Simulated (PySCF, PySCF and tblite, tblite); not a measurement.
# C₁₀H₂₀: conformers and averaged spectra

Which conformers does C₁₀H₂₀ (`CC(C)(C)C1CCCCC1`) populate, and what do their averaged NMR parameters look like?

Programs: PySCF 2.14.0 with density-fitted response routines of our own, and tblite 0.8.0. All values are computed, except where a source is named. Atoms count from 0 throughout.

## 1. The starting structure

30 atoms, charge 0, multiplicity 1; geometry from: MMFF94s geometry.

Bonds of the start (Å): C0–C1 1.54, C0–H10 1.11, C0–H11 1.10, C0–H12 1.09, C1–C2 1.52, C1–C3 1.54, C1–C4 1.58, C2–H13 1.10, C2–H14 1.10, C2–H15 1.08, C3–H16 1.09, C3–H17 1.11, C3–H18 1.09, C4–C5 1.54, C4–C9 1.55, C4–H19 1.10, C5–C6 1.53, C5–H20 1.10, C5–H21 1.09, C6–C7 1.52, C6–H22 1.10, C6–H23 1.10, C7–C8 1.53, C7–H24 1.10 and more.

## 2. GFN2-xTB relaxation, conformer 1

What the job is given:

```
{"job": {"xc": "GFN2-xTB", "basis": "xTB", "kind": "relax"}, "charge": 0, "multiplicity": 1}
C     -2.184900     1.000700     1.258000
C     -1.539600     0.076100     0.207900
C     -1.739700     0.682500    -1.175100
C     -2.291400    -1.267200     0.262300
C     -0.013500    -0.144200     0.569100
C      0.794600     1.170800     0.621100
C      2.257700     0.935700     1.014600
C      2.943000    -0.058300     0.092900
C      2.163900    -1.373100     0.021100
C      0.697000    -1.141600    -0.374500
H     -3.282000     1.053700     1.111500
H     -2.018000     0.642200     2.280300
H     -1.822900     2.030400     1.196000
H     -2.813200     0.820400    -1.387500
H     -1.282500     1.679300    -1.264600
H     -1.351100     0.047600    -1.958700
H     -3.370900    -1.122900     0.170300
H     -2.119100    -1.792600     1.223800
H     -1.987800    -1.943600    -0.532300
H      0.028100    -0.579800     1.576500
H      0.361900     1.867200     1.358800
H      0.778200     1.679100    -0.347400
H      2.808500     1.890800     1.013700
H      2.292500     0.552900     2.048500
H      3.019300     0.373800    -0.912900
H      3.947800    -0.258900     0.442800
H      2.197100    -1.866600     0.996000
H      2.634500    -2.042300    -0.697900
H      0.676300    -0.773200    -1.413000
H      0.198300    -2.110500    -0.360600
```

Command:

```bash
> OMP_NUM_THREADS=1 python ens_run.py task.json out
```

The driver reads the study from task.json and runs its stages one after another.

Log:

```text
step      E/eV     max force
  0    -861.03911    0.770
  1    -861.07701    0.210
  2    -861.08465    0.176
  3    -861.09588    0.221
  4    -861.10418    0.205
  5    -861.11064    0.149
  6    -861.11408    0.139
  7    -861.11656    0.088
  8    -861.11848    0.089
  9    -861.12019    0.077
 10    -861.12175    0.078
 11    -861.12324    0.079
 12    -861.12452    0.067
 13    -861.12550    0.055
 14    -861.12630    0.053
 15    -861.12711    0.061
 16    -861.12793    0.062
 17    -861.12860    0.045
 18    -861.12908    0.042
 19    -861.12951    0.042
 20    -861.12994    0.040
 21    -861.13033    0.039
 22    -861.13033    0.039
 23    -861.13049    0.030
 24    -861.13069    0.022
 25    -861.13076    0.021
 26    -861.13089    0.025
 27    -861.13096    0.024
 28    -861.13105    0.022
 29    -861.13113    0.019
 30    -861.13121    0.017
 31    -861.13129    0.018
 32    -861.13138    0.020
 33    -861.13149    0.021
 34    -861.13161    0.022
 35    -861.13172    0.021
 36    -861.13180    0.022
 37    -861.13188    0.021
 38    -861.13198    0.022
 39    -861.13209    0.026
 40    -861.13219    0.019
 41    -861.13226    0.021
 42    -861.13233    0.018
 43    -861.13240    0.024
 44    -861.13249    0.030
 45    -861.13261    0.026
 46    -861.13272    0.019
 47    -861.13280    0.015
 48    -861.13285    0.014
 49    -861.13291    0.015
 50    -861.13297    0.016
 51    -861.13304    0.016
 52    -861.13310    0.017
 53    -861.13316    0.015
 54    -861.13321    0.012
 55    -861.13324    0.011
 56    -861.13326    0.008
 57    -861.13328    0.006
 58    -861.13329    0.006
 59    -861.13330    0.008
 60    -861.13331    0.007
 61    -861.13333    0.008
 62    -861.13334    0.010
 63    -861.13335    0.010
 64    -861.13336    0.008
 65    -861.13337    0.005
 66    -861.13338    0.004
 67    -861.13338    0.004
 68    -861.13339    0.005
 69    -861.13339    0.004
```

Hardware: 1 thread of Arm Neoverse V2, shared host.

The energy fell by 0.094 eV, and the atoms moved 0.07 Å (root mean square).

## 3. Shieldings, conformer 1: wB97X-D/6-31G*

What the job is given:

```
{"job": {"xc": "wB97X-D", "basis": "6-31G*", "kind": "nmr", "pop": true}, "charge": 0, "multiplicity": 1}
C     -2.155684     0.991369     1.270638
C     -1.520401     0.072328     0.218256
C     -1.749441     0.684061    -1.165897
C     -2.250947    -1.275882     0.284205
C     -0.014818    -0.130223     0.538542
C      0.789340     1.174725     0.571761
C      2.221134     0.919407     1.036983
C      2.920344    -0.069604     0.112350
C      2.124359    -1.367235     0.046125
C      0.693335    -1.100086    -0.414621
H     -3.236788     1.005302     1.148736
H     -1.931795     0.639637     2.275475
H     -1.800857     2.013527     1.173012
H     -2.816776     0.803990    -1.340935
H     -1.284583     1.663225    -1.244129
H     -1.351014     0.044088    -1.948627
H     -3.326154    -1.119969     0.225279
H     -2.032755    -1.787435     1.219202
H     -1.967098    -1.923303    -0.540725
H      0.029462    -0.568169     1.544020
H      0.325898     1.892562     1.248460
H      0.816592     1.615617    -0.426333
H      2.772759     1.862256     1.061380
H      2.205429     0.516217     2.052642
H      2.995807     0.361070    -0.888975
H      3.933578    -0.267022     0.469500
H      2.105974    -1.831218     1.035387
H      2.606864    -2.066775    -0.640581
H      0.720639    -0.674719    -1.419405
H      0.159580    -2.049182    -0.461259
```

Log:

```text
coarse grid: 23264 points
cycle   1  E = -393.0359126051  dE =  1.547e+00  |g| = 3.849e-01  |ddm| = 4.516e+00
cycle   2  E = -393.0616842488  dE = -2.577e-02  |g| = 2.617e-01  |ddm| = 5.995e-01
cycle   3  E = -393.0788389667  dE = -1.715e-02  |g| = 3.334e-02  |ddm| = 2.769e-01
cycle   4  E = -393.0791354592  dE = -2.965e-04  |g| = 1.247e-02  |ddm| = 4.921e-02
cycle   5  E = -393.0791729481  dE = -3.749e-05  |g| = 2.160e-03  |ddm| = 1.451e-02
cycle   6  E = -393.0791741890  dE = -1.241e-06  |g| = 3.801e-04  |ddm| = 2.970e-03
final grid: 219520 points
cycle   7  E = -392.9937033537  dE = -1.969e-04  |g| = 7.409e-03  |ddm| = 5.200e-02
cycle   8  E = -392.9937126034  dE = -9.250e-06  |g| = 5.537e-03  |ddm| = 1.297e-02
cycle   9  E = -392.9937202550  dE = -7.652e-06  |g| = 4.668e-04  |ddm| = 5.278e-03
cycle  10  E = -392.9937203330  dE = -7.793e-08  |g| = 2.250e-04  |ddm| = 1.054e-03
cycle  11  E = -392.9937203454  dE = -1.239e-08  |g| = 4.530e-05  |ddm| = 2.785e-04
cycle  12  E = -392.9937203459  dE = -5.671e-10  |g| = 8.150e-06  |ddm| = 6.975e-05
converged SCF energy = -392.9937203459

GIAO shielding tensors (ppm)
atom      isotropic    diamagn.    paramagn.     s11        s22        s33       span
  0 C      165.993     248.971     -82.979    149.115    156.480    192.383     43.268
  1 C      164.212     232.950     -68.738    160.132    161.013    171.490     11.358
  2 C      173.097     249.519     -76.422    159.329    165.716    194.246     34.917
  3 C      165.987     249.133     -83.146    149.133    156.481    192.349     43.216
  4 C      147.693     240.028     -92.335    130.173    145.735    167.170     36.997
  5 C      167.951     246.139     -78.189    165.155    168.518    170.180      5.025
  6 C      168.480     242.595     -74.115    165.905    169.314    170.220      4.315
  7 C      169.169     242.467     -73.298    166.263    168.498    172.745      6.482
  8 C      168.494     242.769     -74.275    165.893    169.344    170.245      4.353
  9 C      167.958     246.322     -78.364    165.160    168.517    170.198      5.038
 10 H       31.639      31.711      -0.072     27.796     29.421     37.699      9.903
 11 H       31.636      31.404       0.232     27.926     29.493     37.490      9.564
 12 H       31.143      31.716      -0.573     26.603     30.545     36.282      9.680
 13 H       31.722      31.964      -0.242     27.848     29.552     37.768      9.920
 14 H       31.508      32.161      -0.653     26.984     30.715     36.826      9.843
 15 H       31.510      32.162      -0.652     26.984     30.718     36.828      9.844
 16 H       31.639      31.858      -0.220     27.796     29.423     37.698      9.902
 17 H       31.635      31.535       0.100     27.922     29.497     37.487      9.565
 18 H       31.144      31.819      -0.676     26.606     30.542     36.284      9.678
 19 H       31.221      33.589      -2.368     27.658     32.645     33.361      5.703
 20 H       30.575      32.648      -2.073     24.071     32.377     35.276     11.206
 21 H       31.261      32.996      -1.735     26.620     32.221     34.941      8.322
 22 H       30.623      29.333       1.290     25.438     28.914     37.517     12.079
 23 H       31.099      30.478       0.621     27.328     29.465     36.504      9.176
 24 H       31.166      29.794       1.372     28.091     28.688     36.718      8.628
 25 H       30.744      28.724       2.019     25.920     28.488     37.823     11.903
 26 H       31.102      30.628       0.474     27.333     29.466     36.506      9.173
 27 H       30.623      29.495       1.129     25.438     28.914     37.518     12.080
 28 H       31.263      33.110      -1.847     26.627     32.217     34.945      8.318
 29 H       30.578      32.759      -2.181     24.071     32.381     35.281     11.210
```

Run time: 43 s. Hardware: 1 thread of Arm Neoverse V2, shared host; peak memory 0.98 GiB.

This run: HOMO -9.69 eV, LUMO 4.36 eV; dipole 0.06 D.

## 4. Single-point energy, conformer 1: B3LYP/def2-SVP

Changed since step 3:

```diff
@@ -1,2 +1,2 @@
-{"job": {"xc": "wB97X-D", "basis": "6-31G*", "kind": "nmr", "pop": true}, "charge": 0, "multiplicity": 1}
+{"job": {"xc": "B3LYP", "basis": "def2-SVP", "kind": "sp"}, "charge": 0, "multiplicity": 1}
 C     -2.155684     0.991369     1.270638
```

Log:

```text
coarse grid: 23264 points
cycle   1  E = -392.6520455715  dE =  8.397e-01  |g| = 5.970e-01  |ddm| = 5.466e+00
cycle   2  E = -392.6025602613  dE =  4.949e-02  |g| = 7.492e-01  |ddm| = 1.731e+00
cycle   3  E = -392.7557724246  dE = -1.532e-01  |g| = 5.989e-02  |ddm| = 1.038e+00
cycle   4  E = -392.7564250963  dE = -6.527e-04  |g| = 2.906e-02  |ddm| = 1.262e-01
cycle   5  E = -392.7566210538  dE = -1.960e-04  |g| = 7.479e-03  |ddm| = 4.010e-02
cycle   6  E = -392.7566348033  dE = -1.375e-05  |g| = 9.732e-04  |ddm| = 1.043e-02
cycle   7  E = -392.7566350160  dE = -2.127e-07  |g| = 3.069e-04  |ddm| = 1.555e-03
final grid: 219520 points
cycle   8  E = -392.8422719733  dE = -1.103e-04  |g| = 8.362e-03  |ddm| = 8.046e-02
cycle   9  E = -392.8422613858  dE =  1.059e-05  |g| = 1.048e-02  |ddm| = 2.306e-02
cycle  10  E = -392.8422909695  dE = -2.958e-05  |g| = 7.186e-04  |ddm| = 1.382e-02
cycle  11  E = -392.8422910796  dE = -1.101e-07  |g| = 2.751e-04  |ddm| = 1.511e-03
cycle  12  E = -392.8422910973  dE = -1.772e-08  |g| = 6.173e-05  |ddm| = 3.386e-04
cycle  13  E = -392.8422910982  dE = -9.029e-10  |g| = 1.152e-05  |ddm| = 9.029e-05
converged SCF energy = -392.8422910982
```

It took 21 s on 1 thread of Arm Neoverse V2, shared host; peak memory 0.97 GiB.

In short: HOMO -7.77 eV, LUMO 1.38 eV; dipole 0.03 D.

## 5. Boltzmann average: properties at wB97X-D/6-31G*

What the job is given:

```
{"job": {"study": "conf", "smiles": "CC(C)(C)C1CCCCC1", "search": {"seed": 9254, "n_embed": 90, "ff_keep": 18, "window": 3.0, "nmax": 10, "temps": [220, 260, 298.15, 340, 380], "t_ref": 298.15, "order": 0.0005}, "level": {"nmr": {"xc": "wB97X-D", "basis": "6-31G*"}, "sp": {"xc": "B3LYP", "basis": "def2-SVP"}}, "kind": "conf"}, "charge": 0, "multiplicity": 1}
C     -2.155684     0.991369     1.270638
C     -1.520401     0.072328     0.218256
C     -1.749441     0.684061    -1.165897
C     -2.250947    -1.275882     0.284205
C     -0.014818    -0.130223     0.538542
C      0.789340     1.174725     0.571761
C      2.221134     0.919407     1.036983
C      2.920344    -0.069604     0.112350
C      2.124359    -1.367235     0.046125
C      0.693335    -1.100086    -0.414621
H     -3.236788     1.005302     1.148736
H     -1.931795     0.639637     2.275475
H     -1.800857     2.013527     1.173012
H     -2.816776     0.803990    -1.340935
H     -1.284583     1.663225    -1.244129
H     -1.351014     0.044088    -1.948627
H     -3.326154    -1.119969     0.225279
H     -2.032755    -1.787435     1.219202
H     -1.967098    -1.923303    -0.540725
H      0.029462    -0.568169     1.544020
H      0.325898     1.892562     1.248460
H      0.816592     1.615617    -0.426333
H      2.772759     1.862256     1.061380
H      2.205429     0.516217     2.052642
H      2.995807     0.361070    -0.888975
H      3.933578    -0.267022     0.469500
H      2.105974    -1.831218     1.035387
H      2.606864    -2.066775    -0.640581
H      0.720639    -0.674719    -1.419405
H      0.159580    -2.049182    -0.461259
```

Log:

```text
conformer  sym    E(xTB)   E(DFT)   G(298.15 K)  weight  dipole/D
    1     Cs      0.000    0.000    0.000   1.0000    0.029

mean shielding (ppm) by class
class atoms           220 K      260 K   298.15 K      340 K      380 K
  0 C  0,2,3        168.359    168.359    168.359    168.359    168.359
  1 C  1            164.212    164.212    164.212    164.212    164.212
  2 C  4            147.693    147.693    147.693    147.693    147.693
  3 C  5,9          167.955    167.955    167.955    167.955    167.955
  4 C  6,8          168.487    168.487    168.487    168.487    168.487
  5 C  7            169.168    169.168    169.168    169.168    169.168
  6 H  10,11,12      31.509     31.509     31.509     31.509     31.509
  7 H  19            31.221     31.221     31.221     31.221     31.221
  8 H  20,29         30.576     30.576     30.576     30.576     30.576
  9 H  21,28         31.262     31.262     31.262     31.262     31.262
 10 H  22,27         30.623     30.623     30.623     30.623     30.623
 11 H  23,26           31.1       31.1       31.1       31.1       31.1
 12 H  24            31.166     31.166     31.166     31.166     31.166
 13 H  25            30.744     30.744     30.744     30.744     30.744
```

The search (ETKDG and KDG, MMFF94s, GFN2-xTB) embedded 90 structures, kept 4 distinct ones after the force field and 2 after xTB; 1 was carried on (window 3.0 kcal/mol at the search's own energies). Energies: B3LYP/def2-SVP with D3(BJ).

The conformers at 298 K:

```
no.  group  mirror pair  ΔE xTB  ΔE DFT    ΔG  weight (%)  μ (D)  C0–C1–C4–C5 (°)     A, B, C (GHz)
  1     Cs           no    0.00    0.00  0.00       100.0   0.03              -59  2.28, 0.87, 0.76
```

Energies in kcal/mol. ΔG holds xTB vibrations and rotation, symmetry numbers and mirror pairs.

Shifts against references run at the same level (¹³C TMS 196.9, ¹H TMS 32.52 ppm of shielding), by class of atoms, at 298 K:

```
                   atoms                       environment  average
                      C4                  sp3 CH in a ring     49.2
                      C1             quaternary sp3 carbon     32.6
                  C5, C9                 sp3 CH2 in a ring     28.9
              C0, C2, C3                     methyl carbon     28.5
                  C6, C8                 sp3 CH2 in a ring     28.4
                      C7                 sp3 CH2 in a ring     27.7
                H20, H29  hydrogen on an sp3 CH2 in a ring     1.94
                H22, H27  hydrogen on an sp3 CH2 in a ring     1.89
                     H25  hydrogen on an sp3 CH2 in a ring     1.77
                H23, H26  hydrogen on an sp3 CH2 in a ring     1.42
                     H24  hydrogen on an sp3 CH2 in a ring     1.35
                     H19   hydrogen on an sp3 CH in a ring     1.30
                H21, H28  hydrogen on an sp3 CH2 in a ring     1.26
H10, H11, H12 and 6 more       hydrogen on a methyl carbon     1.01
```

Effective distances for nuclear Overhauser effects, ⟨r⁻⁶⟩^(−1/6) over all pairs of two classes (Å): H24···H25 1.77; H20···H21 1.98; H22···H23 1.98; H22···H24 2.47; H23···H25 2.47; H19···H23 2.48; H19···H20 2.50; H22···H25 2.50.

## 6. What came out

| quantity | value |
| --- | --- |
| conformers | 1; the first in weight is no. 1 (Cs), 100 % at 298 K |
| root-mean-square dipole | 0.03 D |
| averaged ¹³C shifts (wB97X-D/6-31G*) | 49.2, 32.6, 28.9, 28.5, 28.4, 27.7 ppm |
| averaged ¹H shifts (wB97X-D/6-31G*) | 1.94, 1.89, 1.77, 1.42, 1.35, 1.30, 1.26, 1.01 ppm |

What this shows: The search found one conformer in the window, so the averages are its own values.
